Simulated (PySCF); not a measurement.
# C2H8SeSi: core binding energies at several levels of theory

Aim: compute the core binding energies of C2H8SeSi (`CC[SiH2][SeH]`) at several levels, and see how far they spread and what each costs.

Computed with PySCF 2.14.0, with density-fitted response routines of our own, on a single molecule in the gas phase. Atoms are numbered from 0 throughout.

### 1 The molecule as given

12 atoms, charge 0, multiplicity 1; geometry from: GFN2-xTB. The atoms were then displaced at random by about 0.01 Å, so the start is not that level's minimum.

Bonds of the start (Å): C0–C1 1.50, C1–Si2 1.89, Si2–Se3 2.35, C0–H4 1.08, C0–H5 1.13, C0–H6 1.09, C1–H7 1.10, C1–H8 1.11, Si2–H9 1.45, Si2–H10 1.48, Se3–H11 1.43.

### 2 Geometry optimisation at PBE0-D3(BJ)/def2-SVP

The job: settings as JSON, then the geometry in Å.

```
{"job": {"xc": "PBE0", "basis": "def2-SVP", "d3": "d3bj", "grid": 1, "shake": 0.01, "kind": "geom"}, "charge": 0, "multiplicity": 1}
C     -1.688440     0.151000     0.054520
C     -0.269090     0.454430    -0.336740
Si     0.928510    -0.743880     0.493790
Se     3.109170    -0.164970    -0.148980
H     -1.997210    -0.838140    -0.251140
H     -2.387340     0.881440    -0.441860
H     -1.836220     0.266630     1.125150
H     -0.145560     0.397540    -1.425310
H     -0.014050     1.491600    -0.041050
H      0.726850    -2.127280     0.091530
H      0.913990    -0.626430     1.967880
H      2.699100     0.829790    -1.096830
```

On the command line:

```bash
$ OMP_NUM_THREADS=1 python probes_run.py task.json out
```

The driver reads the jobs from task.json and runs them one after another.

The log of the run:

```text
step   0  E = -2771.15552957  max force = 0.024915
step   1  E = -2771.15886090  max force = 0.009050
step   2  E = -2771.15961640  max force = 0.002674
step   3  E = -2771.15970948  max force = 0.000818
step   4  E = -2771.15975677  max force = 0.001367
step   5  E = -2771.15985230  max force = 0.002661
step   6  E = -2771.16009748  max force = 0.004509
step   7  E = -2771.16049833  max force = 0.004563
step   8  E = -2771.16075858  max force = 0.001786
step   9  E = -2771.16113794  max force = 0.000928
step  10  E = -2771.16124023  max force = 0.001188
step  11  E = -2771.16137409  max force = 0.001271
step  12  E = -2771.16145788  max force = 0.000922
step  13  E = -2771.16155860  max force = 0.000812
step  14  E = -2771.16160144  max force = 0.000737
step  15  E = -2771.16161202  max force = 0.000696
step  16  E = -2771.16160356  max force = 0.000530
step  17  E = -2771.16160711  max force = 0.000595
step  18  E = -2771.16161661  max force = 0.000537
step  19  E = -2771.16162338  max force = 0.000417
optimisation converged
```

It took 3.2 min on 1 thread of Arm Neoverse N1, shared host; peak memory 0.49 GiB.

Relaxation path:

| step | energy from step 0 (eV) | largest force component (eV/Å) |
| --- | --- | --- |
| 0 | 0.0000 | 1.2812 |
| 1 | -0.0907 | 0.4654 |
| 2 | -0.1112 | 0.1375 |
| 3 | -0.1137 | 0.0421 |
| 4 | -0.1150 | 0.0703 |
| 5 | -0.1176 | 0.1368 |
| 6 | -0.1243 | 0.2319 |
| 7 | -0.1352 | 0.2346 |
| 8 | -0.1423 | 0.0918 |
| 9 | -0.1526 | 0.0477 |
| 10 | -0.1554 | 0.0611 |
| 11 | -0.1590 | 0.0654 |
| 12 | -0.1613 | 0.0474 |
| 13 | -0.1641 | 0.0418 |
| 14 | -0.1652 | 0.0379 |
| 15 | -0.1655 | 0.0358 |
| 16 | -0.1653 | 0.0273 |
| 17 | -0.1654 | 0.0306 |
| 18 | -0.1656 | 0.0276 |
| 19 | -0.1658 | 0.0214 |

Close pairs (by a distance rule), those that changed most:

| bond | before (Å) | after (Å) | change (Å) |
| --- | --- | --- | --- |
| Si2–Se3 | 2.346 | 2.289 | -0.057 |
| Si2–H9 | 1.455 | 1.496 | +0.041 |
| Se3–H11 | 1.434 | 1.472 | +0.038 |
| C0–H5 | 1.126 | 1.101 | -0.025 |
| C0–C1 | 1.503 | 1.526 | +0.023 |
| C0–H4 | 1.080 | 1.102 | +0.021 |
| Si2–H10 | 1.479 | 1.494 | +0.015 |
| C0–H6 | 1.087 | 1.102 | +0.015 |

The final coordinates are the input of the step that follows.

```
                         at the end point                 value
  point group (found at 0.08 Å tolerance)                    C1
rotational constants (GHz, main isotopes)  13.069, 1.182, 1.122
                        dipole moment (D)                  1.76
```

### 3 Core-electron binding energies: SCAN, X2C

The job: settings as JSON, then the geometry in Å.

```
{"job": {"kind": "xps"}, "charge": 0, "multiplicity": 1}
C     -1.734367     0.171196     0.203265
C     -0.326858     0.585037    -0.217416
Si     1.018627    -0.582158     0.391525
Se     3.110887     0.093155    -0.246996
H     -1.996493    -0.827788    -0.180319
H     -2.492199     0.874994    -0.175112
H     -1.838260     0.137713     1.299506
H     -0.246291     0.634115    -1.317558
H     -0.080679     1.597519     0.144919
H      0.753912    -1.967395    -0.107969
H      1.080301    -0.610059     1.884225
H      2.829534    -0.127876    -1.674619
```

Method: delta-SCF UKS SCAN, pcX-2 on the ionised atom, pcseg-1 elsewhere, spin-free X2C.

The log of the run:

```text
ground state, core basis on atom 0 (C), 144 functions
  cycle   1  E = -2794.44928580  |g| = 4.67e-01
  cycle   2  E = -2794.40016092  |g| = 6.23e-01
  cycle   3  E = -2794.51053104  |g| = 5.07e-02
  cycle   4  E = -2794.51114561  |g| = 2.47e-02
  cycle   5  E = -2794.51131858  |g| = 7.09e-03
  cycle   6  E = -2794.51133656  |g| = 2.13e-03
  cycle   7  E = -2794.51133911  |g| = 5.24e-04
  cycle   8  E = -2794.51133950  |g| = 1.56e-04
  E(ground) = -2794.55542747 Eh
hole in C 1s of atom 0
  cycle   1  E = -2783.26293349  |g| = 1.50e+00
  cycle   2  E = -2781.20968938  |g| = 2.27e+00
  cycle   3  E = -2783.64843302  |g| = 5.02e-01
  cycle   4  E = -2783.76606808  |g| = 2.99e-01
  cycle   5  E = -2783.81785573  |g| = 1.01e-01
  cycle   6  E = -2783.82343612  |g| = 2.54e-02
  cycle   7  E = -2783.82389337  |g| = 6.49e-03
  cycle   8  E = -2783.82391697  |g| = 2.78e-03
  cycle   9  E = -2783.82392448  |g| = 1.25e-03
  cycle  10  E = -2783.82392504  |g| = 3.91e-04
  E(ion) = -2783.86753445 Eh   <S^2> = 0.7686   hole on atom = 1.000   binding energy = 290.832 eV
ground state, core basis on atom 1 (C), 144 functions
  cycle   1  E = -2794.51241719  |g| = 5.87e-02
  cycle   2  E = -2794.51236144  |g| = 2.48e-02
  cycle   3  E = -2794.51239919  |g| = 2.08e-02
  cycle   4  E = -2794.51251456  |g| = 1.47e-03
  cycle   5  E = -2794.51251486  |g| = 3.43e-04
  E(ground) = -2794.55672088 Eh
hole in C 1s of atom 1
  cycle   1  E = -2783.26638936  |g| = 1.51e+00
  cycle   2  E = -2782.33630963  |g| = 1.94e+00
  cycle   3  E = -2783.76582162  |g| = 3.84e-01
  cycle   4  E = -2783.81299892  |g| = 2.11e-01
  cycle   5  E = -2783.84280380  |g| = 5.97e-02
  cycle   6  E = -2783.84487431  |g| = 8.90e-03
  cycle   7  E = -2783.84492839  |g| = 4.73e-03
  cycle   8  E = -2783.84494292  |g| = 1.55e-03
  cycle   9  E = -2783.84494606  |g| = 8.54e-04
  cycle  10  E = -2783.84494487  |g| = 2.21e-04
  E(ion) = -2783.88827975 Eh   <S^2> = 0.7691   hole on atom = 1.000   binding energy = 290.303 eV
ground state, core basis on atom 2 (Si), 155 functions
  cycle   1  E = -2794.60671313  |g| = 2.87e-01
  cycle   2  E = -2794.60676517  |g| = 3.36e-02
  cycle   3  E = -2794.60670840  |g| = 2.81e-02
  cycle   4  E = -2794.60685575  |g| = 7.78e-03
  cycle   5  E = -2794.60687578  |g| = 8.91e-04
  cycle   6  E = -2794.60687523  |g| = 1.58e-04
  E(ground) = -2794.60909309 Eh
hole in Si 1s of atom 2
  cycle   1  E = -2725.66639514  |g| = 4.35e+00
  cycle   2  E = -2725.39997583  |g| = 2.29e+00
  cycle   3  E = -2726.00144298  |g| = 9.87e-01
  cycle   4  E = -2726.63370196  |g| = 3.80e-01
  cycle   5  E = -2726.73047489  |g| = 9.41e-02
  cycle   6  E = -2726.73418622  |g| = 5.64e-02
  cycle   7  E = -2726.73605031  |g| = 1.30e-02
  cycle   8  E = -2726.73614944  |g| = 3.25e-03
  cycle   9  E = -2726.73615835  |g| = 1.02e-03
  cycle  10  E = -2726.73615679  |g| = 4.21e-04
  E(ion) = -2726.74657628 Eh   <S^2> = 0.7527   hole on atom = 1.000   binding energy = 1846.633 eV
hole in Si 2p of atom 2
  cycle   1  E = -2790.32502243  |g| = 1.24e+00
  cycle   2  E = -2789.90701830  |g| = 1.30e+00
  cycle   3  E = -2790.54030130  |g| = 3.97e-01
  cycle   4  E = -2790.65099485  |g| = 1.13e-01
  cycle   5  E = -2790.65875652  |g| = 4.09e-02
  cycle   6  E = -2790.65971084  |g| = 1.34e-02
  cycle   7  E = -2790.65981230  |g| = 3.31e-03
  cycle   8  E = -2790.65981770  |g| = 8.81e-04
  cycle   9  E = -2790.65981854  |g| = 3.59e-04
  E(ion) = -2790.67387388 Eh   <S^2> = 0.7529   hole on atom = 1.002   binding energy = 107.083 eV
  2p3/2 = 106.834 eV   2p1/2 = 107.459 eV
```

Wall time 41 s (1 thread of Arm Neoverse N1, shared host); peak memory 0.49 GiB.

Binding energies by hole, beside the orbital energy of the ground state; the difference holds orbital relaxation and, for a density functional, its self-interaction error:

```csv
hole,stands for,environment,ΔSCF (eV; 2p as the shell's mean),−ε (eV),⟨S²⟩
C1s on C0,C0,methyl carbon,290.83,273.7,0.769
C1s on C1,C1,sp3 CH2 bonded to Si,290.30,273.7,0.769
Si1s on Si2,Si2,"silicon bonded to C, Se, 2 H",1846.63,1793.8,0.753
Si2p on Si2,Si2,"silicon bonded to C, Se, 2 H",107.04,96.5,0.753
```

With the spin-orbit splitting: Si2 2p3/2 106.83, 2p1/2 107.46 eV. The table gives each 2p level as the mean over the whole 2p shell (two parts 2p3/2, one part 2p1/2), which differs a little from the single hole in the log.

### 4 Core holes by ΔSCF: B3LYP, X2C

Same as in step 3 but for these lines:

```diff
@@ -1,2 +1,2 @@
-{"job": {"kind": "xps"}, "charge": 0, "multiplicity": 1}
+{"job": {"kind": "xps", "xc": "B3LYP"}, "charge": 0, "multiplicity": 1}
 C     -1.734367     0.171196     0.203265
```

With the program's defaults for keys left out, this is: delta-SCF UKS B3LYP, pcX-2 on the ionised atom, pcseg-1 elsewhere, spin-free X2C.

The log of the run:

```text
ground state, core basis on atom 0 (C), 144 functions
  cycle   1  E = -2794.46370296  |g| = 3.94e-01
  cycle   2  E = -2794.44508026  |g| = 4.76e-01
  cycle   3  E = -2794.50829507  |g| = 3.62e-02
  cycle   4  E = -2794.50857206  |g| = 1.87e-02
  cycle   5  E = -2794.50867619  |g| = 3.69e-03
  cycle   6  E = -2794.50867938  |g| = 9.93e-04
  cycle   7  E = -2794.50867936  |g| = 1.82e-04
  E(ground) = -2794.51198726 Eh
hole in C 1s of atom 0
  cycle   1  E = -2783.26387818  |g| = 1.51e+00
  cycle   2  E = -2782.49678989  |g| = 1.86e+00
  cycle   3  E = -2783.76546396  |g| = 3.09e-01
  cycle   4  E = -2783.80296678  |g| = 1.50e-01
  cycle   5  E = -2783.81607850  |g| = 4.05e-02
  cycle   6  E = -2783.81696807  |g| = 7.59e-03
  cycle   7  E = -2783.81700840  |g| = 2.02e-03
  cycle   8  E = -2783.81701302  |g| = 8.95e-04
  cycle   9  E = -2783.81701355  |g| = 3.96e-04
  E(ion) = -2783.82035979 Eh   <S^2> = 0.7600   hole on atom = 1.000   binding energy = 290.934 eV
ground state, core basis on atom 1 (C), 144 functions
  cycle   1  E = -2794.50931754  |g| = 4.16e-02
  cycle   2  E = -2794.50929450  |g| = 1.52e-02
  cycle   3  E = -2794.50929499  |g| = 1.51e-02
  cycle   4  E = -2794.50935299  |g| = 5.77e-04
  cycle   5  E = -2794.50935324  |g| = 1.59e-04
  E(ground) = -2794.51266081 Eh
hole in C 1s of atom 1
  cycle   1  E = -2783.26892118  |g| = 1.52e+00
  cycle   2  E = -2782.59591151  |g| = 1.83e+00
  cycle   3  E = -2783.79779069  |g| = 2.91e-01
  cycle   4  E = -2783.83053138  |g| = 1.13e-01
  cycle   5  E = -2783.83884371  |g| = 3.01e-02
  cycle   6  E = -2783.83942519  |g| = 3.71e-03
  cycle   7  E = -2783.83943476  |g| = 1.69e-03
  cycle   8  E = -2783.83943855  |g| = 7.14e-04
  cycle   9  E = -2783.83943913  |g| = 2.69e-04
  E(ion) = -2783.84281178 Eh   <S^2> = 0.7603   hole on atom = 1.000   binding energy = 290.341 eV
ground state, core basis on atom 2 (Si), 155 functions
  cycle   1  E = -2794.57615974  |g| = 1.64e-01
  cycle   2  E = -2794.57622011  |g| = 3.78e-02
  cycle   3  E = -2794.57625541  |g| = 2.49e-02
  cycle   4  E = -2794.57637485  |g| = 5.35e-03
  cycle   5  E = -2794.57638496  |g| = 4.92e-04
  E(ground) = -2794.57954987 Eh
hole in Si 1s of atom 2
  cycle   1  E = -2725.67444152  |g| = 4.39e+00
  cycle   2  E = -2725.69693182  |g| = 2.16e+00
  cycle   3  E = -2726.29475892  |g| = 8.28e-01
  cycle   4  E = -2726.69095098  |g| = 3.23e-01
  cycle   5  E = -2726.76226777  |g| = 5.68e-02
  cycle   6  E = -2726.76365872  |g| = 3.07e-02
  cycle   7  E = -2726.76418446  |g| = 6.18e-03
  cycle   8  E = -2726.76420845  |g| = 9.75e-04
  cycle   9  E = -2726.76420893  |g| = 2.88e-04
  E(ion) = -2726.76734470 Eh   <S^2> = 0.7520   hole on atom = 1.000   binding energy = 1845.264 eV
hole in Si 2p of atom 2
  cycle   1  E = -2790.30313181  |g| = 1.23e+00
  cycle   2  E = -2790.08769353  |g| = 1.17e+00
  cycle   3  E = -2790.58004102  |g| = 2.92e-01
  cycle   4  E = -2790.63841023  |g| = 8.10e-02
  cycle   5  E = -2790.64261052  |g| = 2.33e-02
  cycle   6  E = -2790.64291454  |g| = 6.07e-03
  cycle   7  E = -2790.64293498  |g| = 1.16e-03
  cycle   8  E = -2790.64293513  |g| = 4.32e-04
  E(ion) = -2790.64604513 Eh   <S^2> = 0.7533   hole on atom = 1.002   binding energy = 107.036 eV
  2p3/2 = 106.782 eV   2p1/2 = 107.403 eV
```

Wall time 58 s (1 thread of Arm Neoverse N1, shared host); peak memory 0.66 GiB.

The holes in one table. −ε is the ground-state orbital energy:

```csv
hole,stands for,environment,ΔSCF (eV; 2p as the shell's mean),−ε (eV),⟨S²⟩
C1s on C0,C0,methyl carbon,290.93,277.1,0.760
C1s on C1,C1,sp3 CH2 bonded to Si,290.34,277.0,0.760
Si1s on Si2,Si2,"silicon bonded to C, Se, 2 H",1845.26,1803.3,0.752
Si2p on Si2,Si2,"silicon bonded to C, Se, 2 H",106.99,99.1,0.753
```

With the spin-orbit splitting: Si2 2p3/2 106.78, 2p1/2 107.40 eV. The table gives each 2p level as the mean over the whole 2p shell (two parts 2p3/2, one part 2p1/2), which differs a little from the single hole in the log.

### 5 X-ray photoelectron lines: PBE0, X2C

Same as in step 4 but for these lines:

```diff
@@ -1,2 +1,2 @@
-{"job": {"kind": "xps", "xc": "B3LYP"}, "charge": 0, "multiplicity": 1}
+{"job": {"kind": "xps", "xc": "PBE0"}, "charge": 0, "multiplicity": 1}
 C     -1.734367     0.171196     0.203265
```

With the program's defaults for keys left out, this is: delta-SCF UKS PBE0, pcX-2 on the ionised atom, pcseg-1 elsewhere, spin-free X2C.

The log of the run:

```text
ground state, core basis on atom 0 (C), 144 functions
  cycle   1  E = -2793.89583341  |g| = 3.42e-01
  cycle   2  E = -2793.89075518  |g| = 3.76e-01
  cycle   3  E = -2793.93030963  |g| = 2.88e-02
  cycle   4  E = -2793.93048571  |g| = 1.48e-02
  cycle   5  E = -2793.93054972  |g| = 2.81e-03
  cycle   6  E = -2793.93055227  |g| = 7.51e-04
  cycle   7  E = -2793.93055035  |g| = 1.45e-04
  E(ground) = -2793.93311238 Eh
hole in C 1s of atom 0
  cycle   1  E = -2782.70697917  |g| = 1.51e+00
  cycle   2  E = -2782.28559597  |g| = 1.62e+00
  cycle   3  E = -2783.22764611  |g| = 2.61e-01
  cycle   4  E = -2783.25559985  |g| = 7.72e-02
  cycle   5  E = -2783.25882037  |g| = 2.63e-02
  cycle   6  E = -2783.25922006  |g| = 4.63e-03
  cycle   7  E = -2783.25923597  |g| = 1.71e-03
  cycle   8  E = -2783.25924141  |g| = 6.77e-04
  cycle   9  E = -2783.25924145  |g| = 2.75e-04
  E(ion) = -2783.26184698 Eh   <S^2> = 0.7631   hole on atom = 1.000   binding energy = 290.380 eV
ground state, core basis on atom 1 (C), 144 functions
  cycle   1  E = -2793.93172731  |g| = 5.78e-02
  cycle   2  E = -2793.93171864  |g| = 1.33e-02
  cycle   3  E = -2793.93171185  |g| = 1.42e-02
  cycle   4  E = -2793.93176392  |g| = 6.85e-04
  cycle   5  E = -2793.93176352  |g| = 1.35e-04
  E(ground) = -2793.93431900 Eh
hole in C 1s of atom 1
  cycle   1  E = -2782.70968628  |g| = 1.52e+00
  cycle   2  E = -2782.20280031  |g| = 1.70e+00
  cycle   3  E = -2783.24325523  |g| = 2.75e-01
  cycle   4  E = -2783.27434971  |g| = 8.86e-02
  cycle   5  E = -2783.27925603  |g| = 2.49e-02
  cycle   6  E = -2783.27965880  |g| = 3.27e-03
  cycle   7  E = -2783.27966973  |g| = 1.57e-03
  cycle   8  E = -2783.27967225  |g| = 7.13e-04
  cycle   9  E = -2783.27967255  |g| = 2.53e-04
  E(ion) = -2783.28229426 Eh   <S^2> = 0.7636   hole on atom = 1.000   binding energy = 289.856 eV
ground state, core basis on atom 2 (Si), 155 functions
  cycle   1  E = -2793.99746981  |g| = 2.09e-01
  cycle   2  E = -2793.99748929  |g| = 3.11e-02
  cycle   3  E = -2793.99747241  |g| = 2.72e-02
  cycle   4  E = -2793.99763842  |g| = 4.02e-03
  cycle   5  E = -2793.99764075  |g| = 4.80e-04
  E(ground) = -2794.00006006 Eh
hole in Si 1s of atom 2
  cycle   1  E = -2725.12590845  |g| = 4.39e+00
  cycle   2  E = -2725.32228941  |g| = 2.01e+00
  cycle   3  E = -2725.85742266  |g| = 7.30e-01
  cycle   4  E = -2726.16519885  |g| = 2.66e-01
  cycle   5  E = -2726.21400746  |g| = 4.09e-02
  cycle   6  E = -2726.21473565  |g| = 2.12e-02
  cycle   7  E = -2726.21498415  |g| = 4.17e-03
  cycle   8  E = -2726.21499696  |g| = 6.81e-04
  cycle   9  E = -2726.21499591  |g| = 2.35e-04
  E(ion) = -2726.21738309 Eh   <S^2> = 0.7521   hole on atom = 1.000   binding energy = 1844.461 eV
hole in Si 2p of atom 2
  cycle   1  E = -2789.73668915  |g| = 1.23e+00
  cycle   2  E = -2789.61205876  |g| = 1.07e+00
  cycle   3  E = -2790.02554417  |g| = 2.61e-01
  cycle   4  E = -2790.07227472  |g| = 6.63e-02
  cycle   5  E = -2790.07512527  |g| = 1.76e-02
  cycle   6  E = -2790.07529612  |g| = 4.66e-03
  cycle   7  E = -2790.07530867  |g| = 1.04e-03
  cycle   8  E = -2790.07530840  |g| = 4.17e-04
  E(ion) = -2790.07767025 Eh   <S^2> = 0.7541   hole on atom = 1.002   binding energy = 106.734 eV
  2p3/2 = 106.481 eV   2p1/2 = 107.099 eV
```

Run time: 56 s. Hardware: 1 thread of Arm Neoverse N1, shared host; peak memory 0.66 GiB.

Binding energies by hole, beside the orbital energy of the ground state; the difference holds orbital relaxation and, for a density functional, its self-interaction error:

| hole | stands for | environment | ΔSCF (eV; 2p as the shell's mean) | −ε (eV) | ⟨S²⟩ |
| --- | --- | --- | --- | --- | --- |
| C1s on C0 | C0 | methyl carbon | 290.38 | 278.4 | 0.763 |
| C1s on C1 | C1 | sp3 CH2 bonded to Si | 289.86 | 278.4 | 0.764 |
| Si1s on Si2 | Si2 | silicon bonded to C, Se, 2 H | 1844.46 | 1807.0 | 0.752 |
| Si2p on Si2 | Si2 | silicon bonded to C, Se, 2 H | 106.69 | 99.9 | 0.754 |

With the spin-orbit splitting: Si2 2p3/2 106.48, 2p1/2 107.10 eV. The table gives each 2p level as the mean over the whole 2p shell (two parts 2p3/2, one part 2p1/2), which differs a little from the single hole in the log.

### 6 X-ray photoelectron lines: PBE, X2C

Same as in step 5 but for these lines:

```diff
@@ -1,2 +1,2 @@
-{"job": {"kind": "xps", "xc": "PBE0"}, "charge": 0, "multiplicity": 1}
+{"job": {"kind": "xps", "xc": "PBE"}, "charge": 0, "multiplicity": 1}
 C     -1.734367     0.171196     0.203265
```

Level: delta-SCF UKS PBE, pcX-2 on the ionised atom, pcseg-1 elsewhere, spin-free X2C.

The log of the run:

```text
ground state, core basis on atom 0 (C), 144 functions
  cycle   1  E = -2793.74811157  |g| = 4.83e-01
  cycle   2  E = -2793.65104892  |g| = 7.61e-01
  cycle   3  E = -2793.81453882  |g| = 6.70e-02
  cycle   4  E = -2793.81569693  |g| = 3.03e-02
  cycle   5  E = -2793.81597080  |g| = 7.81e-03
  cycle   6  E = -2793.81599350  |g| = 1.87e-03
  cycle   7  E = -2793.81599745  |g| = 3.77e-04
  E(ground) = -2793.81954588 Eh
hole in C 1s of atom 0
  cycle   1  E = -2782.60484732  |g| = 1.52e+00
  cycle   2  E = -2779.52219867  |g| = 2.55e+00
  cycle   3  E = -2782.90984277  |g| = 5.77e-01
  cycle   4  E = -2783.07680968  |g| = 3.54e-01
  cycle   5  E = -2783.14707041  |g| = 1.38e-01
  cycle   6  E = -2783.15792306  |g| = 3.51e-02
  cycle   7  E = -2783.15876453  |g| = 8.35e-03
  cycle   8  E = -2783.15880626  |g| = 2.76e-03
  cycle   9  E = -2783.15881157  |g| = 7.14e-04
  cycle  10  E = -2783.15881176  |g| = 2.05e-04
  E(ion) = -2783.16241261 Eh   <S^2> = 0.7607   hole on atom = 1.000   binding energy = 289.995 eV
ground state, core basis on atom 1 (C), 144 functions
  cycle   1  E = -2793.81675469  |g| = 7.20e-02
  cycle   2  E = -2793.81668080  |g| = 2.18e-02
  cycle   3  E = -2793.81652887  |g| = 3.20e-02
  cycle   4  E = -2793.81679739  |g| = 1.52e-03
  cycle   5  E = -2793.81679857  |g| = 4.15e-04
  E(ground) = -2793.82034321 Eh
hole in C 1s of atom 1
  cycle   1  E = -2782.60690036  |g| = 1.53e+00
  cycle   2  E = -2781.02911231  |g| = 2.29e+00
  cycle   3  E = -2783.06787532  |g| = 4.20e-01
  cycle   4  E = -2783.10194173  |g| = 3.20e-01
  cycle   5  E = -2783.17452259  |g| = 7.94e-02
  cycle   6  E = -2783.17840870  |g| = 1.34e-02
  cycle   7  E = -2783.17852948  |g| = 5.20e-03
  cycle   8  E = -2783.17854825  |g| = 1.23e-03
  cycle   9  E = -2783.17854744  |g| = 3.98e-04
  E(ion) = -2783.18217534 Eh   <S^2> = 0.7611   hole on atom = 1.000   binding energy = 289.479 eV
ground state, core basis on atom 2 (Si), 155 functions
  cycle   1  E = -2793.88345161  |g| = 2.67e-01
  cycle   2  E = -2793.88338238  |g| = 4.69e-02
  cycle   3  E = -2793.88313032  |g| = 4.88e-02
  cycle   4  E = -2793.88365698  |g| = 1.01e-02
  cycle   5  E = -2793.88368439  |g| = 1.16e-03
  cycle   6  E = -2793.88368646  |g| = 3.22e-04
  E(ground) = -2793.88705678 Eh
hole in Si 1s of atom 2
  cycle   1  E = -2725.04738390  |g| = 4.42e+00
  cycle   2  E = -2724.39458012  |g| = 2.56e+00
  cycle   3  E = -2725.13201515  |g| = 1.15e+00
  cycle   4  E = -2725.95750506  |g| = 5.15e-01
  cycle   5  E = -2726.13294182  |g| = 1.38e-01
  cycle   6  E = -2726.13992116  |g| = 9.06e-02
  cycle   7  E = -2726.14463152  |g| = 1.92e-02
  cycle   8  E = -2726.14488067  |g| = 3.48e-03
  cycle   9  E = -2726.14488505  |g| = 1.05e-03
  cycle  10  E = -2726.14488491  |g| = 2.84e-04
  E(ion) = -2726.14821828 Eh   <S^2> = 0.7515   hole on atom = 1.000   binding energy = 1843.268 eV
hole in Si 2p of atom 2
  cycle   1  E = -2789.63367246  |g| = 1.24e+00
  cycle   2  E = -2788.98467000  |g| = 1.50e+00
  cycle   3  E = -2789.82388405  |g| = 4.39e-01
  cycle   4  E = -2789.95906369  |g| = 1.48e-01
  cycle   5  E = -2789.97255889  |g| = 6.06e-02
  cycle   6  E = -2789.97468099  |g| = 1.62e-02
  cycle   7  E = -2789.97482376  |g| = 3.36e-03
  cycle   8  E = -2789.97483046  |g| = 1.11e-03
  cycle   9  E = -2789.97483128  |g| = 2.50e-04
  E(ion) = -2789.97812976 Eh   <S^2> = 0.7524   hole on atom = 1.002   binding energy = 106.367 eV
  2p3/2 = 106.104 eV   2p1/2 = 106.731 eV
```

It took 27 s on 1 thread of Arm Neoverse N1, shared host; peak memory 0.51 GiB.

Binding energies by hole, beside the orbital energy of the ground state; the difference holds orbital relaxation and, for a density functional, its self-interaction error:

| hole | stands for | environment | ΔSCF (eV; 2p as the shell's mean) | −ε (eV) | ⟨S²⟩ |
| --- | --- | --- | --- | --- | --- |
| C1s on C0 | C0 | methyl carbon | 290.00 | 269.2 | 0.761 |
| C1s on C1 | C1 | sp3 CH2 bonded to Si | 289.48 | 269.2 | 0.761 |
| Si1s on Si2 | Si2 | silicon bonded to C, Se, 2 H | 1843.27 | 1783.8 | 0.752 |
| Si2p on Si2 | Si2 | silicon bonded to C, Se, 2 H | 106.31 | 94.4 | 0.752 |

With the spin-orbit splitting: Si2 2p3/2 106.10, 2p1/2 106.73 eV. The table gives each 2p level as the mean over the whole 2p shell (two parts 2p3/2, one part 2p1/2), which differs a little from the single hole in the log.

(Continued in part 2 of 2.)
